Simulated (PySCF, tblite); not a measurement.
# C₇H₇FO: changes of charge, electronic excitations, part 2 of 3

tblite 0.8.0 and PySCF 2.14.0. Atoms count from 0.

## (10) Optimising the geometry at PBE0-D3(BJ)/def2-SVP

This step treats C₇H₇FO+ (doublet), labelled `CO[C]1C=CC(=[F+])C=C1` (the label fixes atoms and charge, not where charge and spin sit).

What the job is given:

```
{"job": {"xc": "PBE0", "basis": "def2-SVP", "d3": "d3bj", "grid": 1, "kind": "geom"}, "charge": 1, "multiplicity": 2}
C      2.722323     0.210103     0.068309
O      1.658079    -0.547843    -0.457980
C      0.401748    -0.287640    -0.228470
C     -0.535310    -1.170579    -0.855252
C     -1.878871    -0.994689    -0.684217
C     -2.327715     0.069268     0.117253
F     -3.614620     0.246836     0.285781
C     -1.431286     0.953872     0.746924
C     -0.084348     0.781759     0.577824
H      2.722883     0.195994     1.163033
H      2.679511     1.250184    -0.270776
H      3.634528    -0.256468    -0.302760
H     -0.144180    -1.972753    -1.462807
H     -2.601272    -1.649258    -1.148381
H     -1.824883     1.754856     1.355076
H      0.604985     1.459455     1.057677
```

What it wrote:

```text
step   0  E = -444.90444151  max force = 0.016910
step   1  E = -444.90495163  max force = 0.005037
step   2  E = -444.90576663  max force = 0.002060
step   3  E = -444.90575601  max force = 0.002626
step   4  E = -444.90589336  max force = 0.001172
step   5  E = -444.90592584  max force = 0.000641
step   6  E = -444.90593933  max force = 0.001340
step   7  E = -444.90597117  max force = 0.000788
step   8  E = -444.90599186  max force = 0.000667
step   9  E = -444.90597900  max force = 0.000750
step  10  E = -444.90596962  max force = 0.000899
step  11  E = -444.90596727  max force = 0.000922
step  12  E = -444.90598006  max force = 0.000727
step  13  E = -444.90599065  max force = 0.000679
step  14  E = -444.90600248  max force = 0.000580
step  15  E = -444.90601611  max force = 0.000429
optimisation converged
```

Wall time 4.7 min (1 thread of Arm Neoverse V2, shared host); peak memory 0.66 GiB.

The steps of the relaxation:

| step | energy from step 0 (eV) | largest force component (eV/Å) |
| --- | --- | --- |
| 0 | 0.0000 | 0.8695 |
| 1 | -0.0139 | 0.2590 |
| 2 | -0.0361 | 0.1059 |
| 3 | -0.0358 | 0.1350 |
| 4 | -0.0395 | 0.0603 |
| 5 | -0.0404 | 0.0330 |
| 6 | -0.0408 | 0.0689 |
| 7 | -0.0416 | 0.0405 |
| 8 | -0.0422 | 0.0343 |
| 9 | -0.0418 | 0.0386 |
| 10 | -0.0416 | 0.0462 |
| 11 | -0.0415 | 0.0474 |
| 12 | -0.0419 | 0.0374 |
| 13 | -0.0422 | 0.0349 |
| 14 | -0.0425 | 0.0298 |
| 15 | -0.0428 | 0.0221 |

Close pairs (by a distance rule), those that changed most:

| bond | before (Å) | after (Å) | change (Å) |
| --- | --- | --- | --- |
| C0–O1 | 1.409 | 1.431 | +0.023 |
| C5–F6 | 1.310 | 1.294 | -0.016 |
| C3–H12 | 1.080 | 1.092 | +0.012 |
| C7–H14 | 1.080 | 1.092 | +0.012 |
| C4–H13 | 1.080 | 1.092 | +0.012 |
| C8–H15 | 1.079 | 1.091 | +0.011 |
| C5–C7 | 1.408 | 1.418 | +0.010 |
| O1–C2 | 1.303 | 1.296 | -0.008 |

The final coordinates are the input of the step that follows.

```csv
at the end point,value
"rotational constants (GHz, main isotopes)","4.775, 0.989, 0.824"
⟨S²⟩,0.764
```

## (11) Harmonic vibrations (C7H7FO+ (doublet), CO[C]1C=CC(=[F+])C=C1): PBE0-D3(BJ)/def2-SVP

What the job is given:

```
{"job": {"xc": "PBE0", "basis": "def2-SVP", "d3": "d3bj", "grid": 2, "kind": "hessian"}, "charge": 1, "multiplicity": 2}
C      2.638526     0.548801    -0.409940
O      1.576620    -0.332239    -0.789705
C      0.371980    -0.234433    -0.322257
C     -0.559354    -1.204595    -0.826248
C     -1.856587    -1.196780    -0.394127
C     -2.244495    -0.219682     0.549390
F     -3.468144    -0.204563     0.970434
C     -1.344751     0.750353     1.058381
C     -0.044236     0.748311     0.629596
H      2.859139     0.426281     0.660378
H      2.367303     1.588904    -0.640500
H      3.501478     0.242847    -1.009285
H     -0.193891    -1.932557    -1.553677
H     -2.595458    -1.916783    -0.752195
H     -1.712880     1.478388     1.784795
H      0.660086     1.487023     1.013617
```

What it wrote:

```text
coarse grid: 14120 points
cycle   1  E = -444.7564182072  dE =  1.812e+00  |g| = 4.447e-01  |ddm| = 3.288e+00
cycle   2  E = -444.6449724860  dE =  1.114e-01  |g| = 7.138e-01  |ddm| = 9.791e-01
cycle   3  E = -444.8328721521  dE = -1.879e-01  |g| = 1.020e-01  |ddm| = 6.433e-01
cycle   4  E = -444.8366243495  dE = -3.752e-03  |g| = 5.067e-02  |ddm| = 1.415e-01
cycle   5  E = -444.8378070488  dE = -1.183e-03  |g| = 1.387e-02  |ddm| = 5.975e-02
cycle   6  E = -444.8379049266  dE = -9.788e-05  |g| = 7.501e-03  |ddm| = 2.217e-02
cycle   7  E = -444.8379474613  dE = -4.253e-05  |g| = 2.577e-03  |ddm| = 1.067e-02
cycle   8  E = -444.8379571576  dE = -9.696e-06  |g| = 1.946e-03  |ddm| = 6.246e-03
final grid: 138872 points
cycle   9  E = -444.9059634166  dE = -2.568e-05  |g| = 8.308e-03  |ddm| = 3.418e-02
cycle  10  E = -444.9059004630  dE =  6.295e-05  |g| = 1.489e-02  |ddm| = 2.007e-02
cycle  11  E = -444.9059946001  dE = -9.414e-05  |g| = 1.650e-03  |ddm| = 1.377e-02
cycle  12  E = -444.9059961898  dE = -1.590e-06  |g| = 5.325e-04  |ddm| = 2.077e-03
cycle  13  E = -444.9059964528  dE = -2.630e-07  |g| = 2.827e-04  |ddm| = 8.592e-04
cycle  14  E = -444.9059966903  dE = -2.376e-07  |g| = 1.764e-04  |ddm| = 1.092e-03
cycle  15  E = -444.9059967544  dE = -6.410e-08  |g| = 9.179e-05  |ddm| = 6.756e-04
cycle  16  E = -444.9059967632  dE = -8.787e-09  |g| = 2.842e-05  |ddm| = 2.394e-04
cycle  17  E = -444.9059967639  dE = -6.673e-10  |g| = 1.164e-05  |ddm| = 6.269e-05
cycle  18  E = -444.9059967640  dE = -1.008e-10  |g| = 4.450e-06  |ddm| = 1.793e-05
cycle  19  E = -444.9059967640  dE = -3.138e-11  |g| = 3.193e-06  |ddm| = 1.386e-05
converged SCF energy = -444.9059967640

mode    cm-1
  1      92.9
  2     155.3
  3     190.9
  4     226.1
  5     329.4
  6     391.9
  7     393.3
  8     430.0
  9     523.2
 10     528.9
 11     613.6
 12     732.4
 13     751.5
 14     787.4
 15     859.4
 16     878.5
 17     987.2
 18     993.0
 19    1003.6
 20    1036.9
 21    1122.3
 22    1145.8
 23    1166.9
 24    1190.7
 25    1286.8
 26    1342.6
 27    1389.8
 28    1424.6
 29    1449.0
 30    1468.1
 31    1495.5
 32    1507.9
 33    1560.1
 34    1579.0
 35    1716.4
 36    3074.1
 37    3188.6
 38    3237.8
 39    3240.4
 40    3242.0
 41    3251.5
 42    3256.7
ZPE 330.420  H(298)-E 353.543  G(298)-E 243.697 kJ/mol  S 368.43 J/(mol K)
```

Run time: 27 min. Hardware: 1 thread of Arm Neoverse V2, shared host; peak memory 2.6 GiB.

Zero-point energy 330.42 kJ/mol (xTB gave 312.67).

## (12) Single point (C₇H₇FO): wB97X-D3(BJ)/ma-def2-SVP

Geometry: PBE0-D3(BJ)/def2-SVP, that of another charge or spin state.

The job, as its differences from that of step 11:

```diff
@@ -1,2 +1,2 @@
-{"job": {"xc": "PBE0", "basis": "def2-SVP", "d3": "d3bj", "grid": 2, "kind": "hessian"}, "charge": 1, "multiplicity": 2}
+{"job": {"kind": "sp", "xc": "wB97X", "basis": "ma-def2-SVP", "d3": "d3bj", "grid": 2}, "charge": 0, "multiplicity": 1}
 C      2.638526     0.548801    -0.409940
```

What it wrote:

```text
coarse grid: 14120 points
cycle   1  E = -445.6838330181  dE =  1.985e+00  |g| = 6.339e-01  |ddm| = 9.510e+00
cycle   2  E = -445.7091539750  dE = -2.532e-02  |g| = 5.945e-01  |ddm| = 3.940e+00
cycle   3  E = -445.7680536414  dE = -5.890e-02  |g| = 7.336e-02  |ddm| = 2.294e+00
cycle   4  E = -445.7690771076  dE = -1.023e-03  |g| = 3.077e-02  |ddm| = 2.075e-01
cycle   5  E = -445.7693030758  dE = -2.260e-04  |g| = 8.031e-03  |ddm| = 9.360e-02
cycle   6  E = -445.7693195157  dE = -1.644e-05  |g| = 1.915e-03  |ddm| = 2.501e-02
cycle   7  E = -445.7693206470  dE = -1.131e-06  |g| = 7.073e-04  |ddm| = 7.073e-03
final grid: 138872 points
cycle   8  E = -445.8347192273  dE = -2.397e-05  |g| = 6.101e-03  |ddm| = 1.515e-01
cycle   9  E = -445.8347186293  dE =  5.980e-07  |g| = 6.631e-03  |ddm| = 2.667e-02
cycle  10  E = -445.8347260020  dE = -7.373e-06  |g| = 3.466e-04  |ddm| = 1.210e-02
cycle  11  E = -445.8347260384  dE = -3.643e-08  |g| = 1.977e-04  |ddm| = 1.530e-03
cycle  12  E = -445.8347260509  dE = -1.252e-08  |g| = 6.048e-05  |ddm| = 5.733e-04
cycle  13  E = -445.8347260530  dE = -2.082e-09  |g| = 2.851e-05  |ddm| = 1.971e-04
converged SCF energy = -445.8347260530
```

It took 14 s on 1 thread of Arm Neoverse V2, shared host; peak memory 0.96 GiB.

## (13) Single point (C7H7FO+ (doublet), CO[C]1C=CC(=[F+])C=C1): wB97X-D3(BJ)/ma-def2-SVP

Geometry: PBE0-D3(BJ)/def2-SVP.

The job, as its differences from that of step 12:

```diff
@@ -1,2 +1,2 @@
-{"job": {"kind": "sp", "xc": "wB97X", "basis": "ma-def2-SVP", "d3": "d3bj", "grid": 2}, "charge": 0, "multiplicity": 1}
+{"job": {"kind": "sp", "xc": "wB97X", "basis": "ma-def2-SVP", "d3": "d3bj", "grid": 2}, "charge": 1, "multiplicity": 2}
 C      2.638526     0.548801    -0.409940
```

What it wrote:

```text
final grid: 138872 points
cycle   1  E = -445.5318893538  dE = -2.213e-02  |g| = 1.551e-01  |ddm| = 1.266e+00
cycle   2  E = -445.5366805420  dE = -4.791e-03  |g| = 1.258e-01  |ddm| = 6.869e-01
cycle   3  E = -445.5432373687  dE = -6.557e-03  |g| = 2.287e-02  |ddm| = 2.598e-01
cycle   4  E = -445.5435106370  dE = -2.733e-04  |g| = 6.957e-03  |ddm| = 4.986e-02
cycle   5  E = -445.5436052586  dE = -9.462e-05  |g| = 3.973e-03  |ddm| = 3.292e-02
cycle   6  E = -445.5436397784  dE = -3.452e-05  |g| = 1.986e-03  |ddm| = 1.352e-02
cycle   7  E = -445.5436525112  dE = -1.273e-05  |g| = 1.290e-03  |ddm| = 8.485e-03
cycle   8  E = -445.5436578732  dE = -5.362e-06  |g| = 6.490e-04  |ddm| = 6.347e-03
cycle   9  E = -445.5436600238  dE = -2.151e-06  |g| = 2.594e-04  |ddm| = 4.779e-03
cycle  10  E = -445.5436603258  dE = -3.021e-07  |g| = 1.440e-04  |ddm| = 1.864e-03
cycle  11  E = -445.5436603813  dE = -5.550e-08  |g| = 6.134e-05  |ddm| = 8.889e-04
cycle  12  E = -445.5436603901  dE = -8.796e-09  |g| = 3.586e-05  |ddm| = 2.245e-04
converged SCF energy = -445.5436603901
```

It took 28 s on 1 thread of Arm Neoverse V2, shared host; peak memory 1.1 GiB.

## (14) Single point (C7H7FO): wB97X-D3(BJ)/ma-def2-SVP in dichloromethane

Geometry: PBE0-D3(BJ)/def2-SVP.

What the job is given:

```
{"job": {"kind": "sp", "xc": "wB97X", "basis": "ma-def2-SVP", "d3": "d3bj", "grid": 2, "solvent": "dichloromethane"}, "charge": 0, "multiplicity": 1}
C      2.685966     0.224919     0.079796
O      1.709164    -0.592974    -0.496597
C      0.409244    -0.320354    -0.253423
C     -0.525414    -1.174570    -0.855990
C     -1.885632    -0.978182    -0.666759
C     -2.318180     0.078401     0.130172
F     -3.627344     0.265308     0.312818
C     -1.411433     0.934270     0.733917
C     -0.041931     0.737098     0.543668
H      2.641062     0.206285     1.183599
H      2.599583     1.272853    -0.259544
H      3.658242    -0.170705    -0.240463
H     -0.154314    -1.993778    -1.474260
H     -2.623750    -1.635576    -1.129797
H     -1.779597     1.754645     1.352697
H      0.661105     1.417571     1.024222
```

What it wrote:

```text
final grid: 138872 points
cycle   1  E = -445.8522159612  dE = -6.234e-04  |g| = 1.457e-02  |ddm| = 7.587e-01
cycle   2  E = -445.8522697216  dE = -5.376e-05  |g| = 1.023e-02  |ddm| = 1.863e-01
cycle   3  E = -445.8522921378  dE = -2.242e-05  |g| = 2.690e-03  |ddm| = 3.076e-02
cycle   4  E = -445.8522948290  dE = -2.691e-06  |g| = 1.187e-03  |ddm| = 2.172e-02
cycle   5  E = -445.8522953097  dE = -4.807e-07  |g| = 2.253e-04  |ddm| = 9.115e-03
cycle   6  E = -445.8522953361  dE = -2.643e-08  |g| = 1.070e-04  |ddm| = 1.173e-03
cycle   7  E = -445.8522953437  dE = -7.557e-09  |g| = 3.296e-05  |ddm| = 7.490e-04
converged SCF energy = -445.8522953437
```

It took 12 s on 1 thread of Arm Neoverse V2, shared host; peak memory 1.2 GiB.

## (15) Single point (C₇H₇FO+ (doublet), CO[C]1C=CC(=[F+])C=C1): wB97X-D3(BJ)/ma-def2-SVP in dichloromethane

Geometry: PBE0-D3(BJ)/def2-SVP.

What the job is given:

```
{"job": {"kind": "sp", "xc": "wB97X", "basis": "ma-def2-SVP", "d3": "d3bj", "grid": 2, "solvent": "dichloromethane"}, "charge": 1, "multiplicity": 2}
C      2.638526     0.548801    -0.409940
O      1.576620    -0.332239    -0.789705
C      0.371980    -0.234433    -0.322257
C     -0.559354    -1.204595    -0.826248
C     -1.856587    -1.196780    -0.394127
C     -2.244495    -0.219682     0.549390
F     -3.468144    -0.204563     0.970434
C     -1.344751     0.750353     1.058381
C     -0.044236     0.748311     0.629596
H      2.859139     0.426281     0.660378
H      2.367303     1.588904    -0.640500
H      3.501478     0.242847    -1.009285
H     -0.193891    -1.932557    -1.553677
H     -2.595458    -1.916783    -0.752195
H     -1.712880     1.478388     1.784795
H      0.660086     1.487023     1.013617
```

What it wrote:

```text
final grid: 138872 points
cycle   1  E = -445.6192756740  dE = -5.905e-04  |g| = 1.352e-02  |ddm| = 6.687e-01
cycle   2  E = -445.6193176853  dE = -4.201e-05  |g| = 1.201e-02  |ddm| = 1.466e-01
cycle   3  E = -445.6193734200  dE = -5.573e-05  |g| = 2.077e-03  |ddm| = 3.363e-02
cycle   4  E = -445.6193785070  dE = -5.087e-06  |g| = 1.144e-03  |ddm| = 1.690e-02
cycle   5  E = -445.6193802717  dE = -1.765e-06  |g| = 5.269e-04  |ddm| = 4.889e-03
cycle   6  E = -445.6193813522  dE = -1.081e-06  |g| = 3.930e-04  |ddm| = 2.438e-03
cycle   7  E = -445.6193821237  dE = -7.715e-07  |g| = 2.193e-04  |ddm| = 2.727e-03
cycle   8  E = -445.6193823571  dE = -2.334e-07  |g| = 1.116e-04  |ddm| = 1.438e-03
cycle   9  E = -445.6193824182  dE = -6.104e-08  |g| = 5.390e-05  |ddm| = 9.095e-04
cycle  10  E = -445.6193824263  dE = -8.139e-09  |g| = 2.925e-05  |ddm| = 2.613e-04
converged SCF energy = -445.6193824263
```

Wall time 25 s (1 thread of Arm Neoverse V2, shared host); peak memory 1.2 GiB.

## (16) Changes of charge: wB97X-D3(BJ)/ma-def2-SVP

This step combines the energies above: geometries from PBE0-D3(BJ)/def2-SVP, zero-point and thermal terms from PBE0-D3(BJ)/def2-SVP.

What the job is given:

```
{"job": {"kind": "rx", "dirs": [1], "geom": {"xc": "PBE0", "basis": "def2-SVP", "d3": "d3bj", "grid": 1}, "hess": 1, "level": {"xc": "wB97X", "basis": "ma-def2-SVP", "d3": "d3bj", "solvents": ["dichloromethane"]}}, "charge": 0, "multiplicity": 1}
C      2.685966     0.224919     0.079796
O      1.709164    -0.592974    -0.496597
C      0.409244    -0.320354    -0.253423
C     -0.525414    -1.174570    -0.855990
C     -1.885632    -0.978182    -0.666759
C     -2.318180     0.078401     0.130172
F     -3.627344     0.265308     0.312818
C     -1.411433     0.934270     0.733917
C     -0.041931     0.737098     0.543668
H      2.641062     0.206285     1.183599
H      2.599583     1.272853    -0.259544
H      3.658242    -0.170705    -0.240463
H     -0.154314    -1.993778    -1.474260
H     -2.623750    -1.635576    -1.129797
H     -1.779597     1.754645     1.352697
H      0.661105     1.417571     1.024222
```

Output (the driver's rows laid out field by field):

```text
ionisation and electron attachment, wB97X-D3(BJ)/ma-def2-SVP // PBE0-D3(BJ)/def2-SVP

row 1
  change                  oxidation
  charge                  1
  multiplicity            2
  vertical_ev             8.4928
  vertical_s2             0.773
  formula                 C7H7FO
  smiles                  CO[C]1C=CC(=[F+])C=C1
  kept                    yes
  pieces                  1
  point_group             C1
  adiabatic_electronic_ev 8.2164
  adiabatic_ev            8.2131
  free_energy_ev          8.1867
  s2                      0.773
  bonds_moved             1 2 1.35 1.296; 5 6 1.335 1.294; 2 3 1.402 1.436; 0 1 1.398 1.431
  spin_on                 5 C 0.331; 1 O 0.222; 2 C 0.183; 3 C 0.157
  charge_moved            1 O 0.147; 5 C 0.135; 2 C 0.108; 6 F 0.106
  vertical_back_ev        7.9203
  relaxation_parent_ev    0.2961
  relaxation_ion_ev       0.2764
  reorganisation_ev       0.5725
  solution                solvent dichloromethane, absolute_potential_v 6.3083, solvation_parent_kj -17.56, solvation_ion_kj -198.81
```

Wall time 47 min (1 thread of Arm Neoverse V2, shared host); peak memory 1.2 GiB.

Energy taken up on oxidation, or given off on reduction (eV; adiabatic with zero-point energy):

```csv
change,product,vertical,adiabatic,free energy,reorganisation,⟨S²⟩
oxidation (multiplicity 2),CO[C]1C=CC(=[F+])C=C1,8.49,8.21,8.19,0.57,0.77
```

On oxidation to multiplicity 2 charge changes most on O1 (+0.15 e), C5 (+0.14 e), C2 (+0.11 e); the spin sits on C5 (0.33), O1 (0.22), C2 (0.18); the bond O1–C2 goes from 1.350 to 1.296 Å; the absolute potential is 6.31 V in dichloromethane.

## (17) Electronic excitations: TDDFT B3LYP/def2-SVPD

The job, as its differences from that of step 16:

```diff
@@ -1,2 +1,2 @@
-{"job": {"kind": "rx", "dirs": [1], "geom": {"xc": "PBE0", "basis": "def2-SVP", "d3": "d3bj", "grid": 1}, "hess": 1, "level": {"xc": "wB97X", "basis": "ma-def2-SVP", "d3": "d3bj", "solvents": ["dichloromethane"]}}, "charge": 0, "multiplicity": 1}
+{"job": {"kind": "uv", "xc": "B3LYP", "basis": "def2-SVPD", "nstates": 6, "ntriplets": 0}, "charge": 0, "multiplicity": 1}
 C      2.685966     0.224919     0.079796
```

With the program's defaults for keys left out, this is: TDDFT B3LYP/def2-SVPD, vertical, gas phase, core orbitals frozen in the response.

What it wrote:

```text
coarse grid: 14120 points
cycle   1  E = -445.5406339768  dE =  1.421e+00  |g| = 6.455e-01  |ddm| = 1.096e+01
cycle   2  E = -445.4564033208  dE =  8.423e-02  |g| = 9.434e-01  |ddm| = 2.970e+00
cycle   3  E = -445.6173739299  dE = -1.610e-01  |g| = 1.512e-01  |ddm| = 1.493e+00
cycle   4  E = -445.6220713088  dE = -4.697e-03  |g| = 5.163e-02  |ddm| = 4.286e-01
cycle   5  E = -445.6226552712  dE = -5.840e-04  |g| = 1.752e-02  |ddm| = 1.394e-01
cycle   6  E = -445.6227307116  dE = -7.544e-05  |g| = 5.499e-03  |ddm| = 5.829e-02
cycle   7  E = -445.6227382555  dE = -7.544e-06  |g| = 1.695e-03  |ddm| = 1.647e-02
final grid: 138872 points
cycle   8  E = -445.7081022352  dE = -5.877e-05  |g| = 7.548e-03  |ddm| = 2.429e-01
cycle   9  E = -445.7080854762  dE =  1.676e-05  |g| = 1.193e-02  |ddm| = 3.743e-02
cycle  10  E = -445.7081143831  dE = -2.891e-05  |g| = 1.032e-03  |ddm| = 2.152e-02
cycle  11  E = -445.7081146183  dE = -2.352e-07  |g| = 2.164e-04  |ddm| = 2.292e-03
cycle  12  E = -445.7081146265  dE = -8.273e-09  |g| = 1.049e-04  |ddm| = 7.461e-04
cycle  13  E = -445.7081146285  dE = -1.969e-09  |g| = 3.079e-05  |ddm| = 2.177e-04
cycle  14  E = -445.7081146287  dE = -1.957e-10  |g| = 7.934e-06  |ddm| = 1.008e-04
converged SCF energy = -445.7081146287

Static polarisability (au): isotropic 87.047, principal 54.439 91.619 115.082

Singlet excitations
state   eV       nm        f      main configurations
  1   4.8278    256.8   0.04770   H->L 0.88, H-1->L+1 0.11
  2   5.7873    214.2   0.07584   H->L+1 0.76, H-1->L 0.22
  3   5.8274    212.8   0.00817   H->L+2 0.98
  4   6.4370    192.6   0.00398   H->L+3 0.84, H->L+4 0.11
  5   6.4982    190.8   0.00070   H->L+4 0.81, H->L+3 0.13
  6   6.6671    186.0   0.00055   H->L+5 0.90
```

Wall time 42 s (1 thread of Arm Neoverse V2, shared host); peak memory 1.2 GiB.

Frontier orbitals and where they lie:

| orbital | eV | atoms |
| --- | --- | --- |
| HOMO−3 | -9.28 | O1 30 %, C2 10 %, C0 10 % |
| HOMO−2 | -8.96 | O1 29 %, C7 11 %, C5 10 % |
| HOMO−1 | -7.41 | C4 22 %, C8 21 %, C3 20 % |
| HOMO | -6.25 | O1 20 %, C5 17 %, C2 15 % |
| LUMO | -0.77 | C3 20 %, C7 19 %, C4 18 % |
| LUMO+1 | -0.07 | C2 21 %, C5 20 %, C8 11 % |
| LUMO+2 | 0.36 | C0 27 %, H10 12 %, H9 12 % |

With each of the 6 states as a Gaussian band of 0.4 eV half-width at 1/e, the curve within the window shown has maxima at 257 nm (ε 1,900), 214 nm (ε 3,400) L/(mol cm). Beyond the last state computed it falls off for lack of states. The curve at chosen wavelengths:

(nm, ε (L/mol/cm)): (178, 48), (183, 124), (187, 216), (192, 416), (196, 750), (201, 1513), (206, 2515), (210, 3166), (215, 3406), (219, 3094), (224, 2350), (229, 1631), (233, 1281), (238, 1188), (242, 1327), (247, 1615), (252, 1860), (256, 1941), (261, 1866), (265, 1685), (270, 1368), (275, 1024), (279, 771), (284, 510), (288, 351), (293, 210)

Ground-state properties from the same run:

| property | computed |
| --- | --- |
| dipole moment (D) | 2.38 |
| polarisability (Å³) | 12.90 |
| HOMO–LUMO gap (eV) | 5.48 |
| −ε(HOMO) (eV) | 6.25 |

## (18) Spectra of the species

The job, as its differences from that of step 17:

```diff
@@ -1,2 +1,2 @@
-{"job": {"kind": "uv", "xc": "B3LYP", "basis": "def2-SVPD", "nstates": 6, "ntriplets": 0}, "charge": 0, "multiplicity": 1}
+{"job": {"kind": "rx", "dirs": [1], "geom": {"xc": "PBE0", "basis": "def2-SVP", "d3": "d3bj", "grid": 1}, "hess": 1, "level": {"xc": "wB97X", "basis": "ma-def2-SVP", "d3": "d3bj", "solvents": ["dichloromethane"]}, "spectra": true}, "charge": 0, "multiplicity": 1}
 C      2.685966     0.224919     0.079796
```

What it wrote:

```text
uv COc1ccc(F)cc1 +0: TDDFT B3LYP/def2-SVPD, vertical, gas phase, core orbitals frozen in the response
```

It took 42 s on 1 thread of Arm Neoverse V2, shared host; peak memory 1.2 GiB.

This step only lists the spectra that were run on the species above.

## (19) Single point (C7H7FO): OPBE/6-31G*

Geometry: PBE0-D3(BJ)/def2-SVP.

The job, as its differences from that of step 18:

```diff
@@ -1,2 +1,2 @@
-{"job": {"kind": "rx", "dirs": [1], "geom": {"xc": "PBE0", "basis": "def2-SVP", "d3": "d3bj", "grid": 1}, "hess": 1, "level": {"xc": "wB97X", "basis": "ma-def2-SVP", "d3": "d3bj", "solvents": ["dichloromethane"]}, "spectra": true}, "charge": 0, "multiplicity": 1}
+{"job": {"kind": "sp", "xc": "OPBE", "basis": "6-31G*", "grid": 2, "scf": {"guess": "atom"}}, "charge": 0, "multiplicity": 1}
 C      2.685966     0.224919     0.079796
```

What it wrote:

```text
final grid: 138872 points
cycle   1  E = -445.4847460413  dE =  2.325e+00  |g| = 1.070e+00  |ddm| = 4.426e+00
cycle   2  E = -445.3080725229  dE =  1.767e-01  |g| = 1.334e+00  |ddm| = 2.755e+00
cycle   3  E = -445.7734619937  dE = -4.654e-01  |g| = 2.942e-01  |ddm| = 1.914e+00
cycle   4  E = -445.7913877905  dE = -1.793e-02  |g| = 1.080e-01  |ddm| = 4.533e-01
cycle   5  E = -445.7940632074  dE = -2.675e-03  |g| = 4.840e-02  |ddm| = 1.574e-01
cycle   6  E = -445.7946331880  dE = -5.700e-04  |g| = 1.163e-02  |ddm| = 5.915e-02
cycle   7  E = -445.7946624529  dE = -2.926e-05  |g| = 3.254e-03  |ddm| = 1.296e-02
cycle   8  E = -445.7946649269  dE = -2.474e-06  |g| = 1.083e-03  |ddm| = 4.231e-03
cycle   9  E = -445.7946651976  dE = -2.706e-07  |g| = 5.088e-04  |ddm| = 1.616e-03
cycle  10  E = -445.7946652737  dE = -7.612e-08  |g| = 8.151e-05  |ddm| = 6.177e-04
cycle  11  E = -445.7946652751  dE = -1.445e-09  |g| = 3.869e-05  |ddm| = 1.068e-04
converged SCF energy = -445.7946652751
```

Run time: 13 s. Hardware: 1 thread of Arm Neoverse V2, shared host; peak memory 0.84 GiB.

(Part 2 of 3 ends here.)
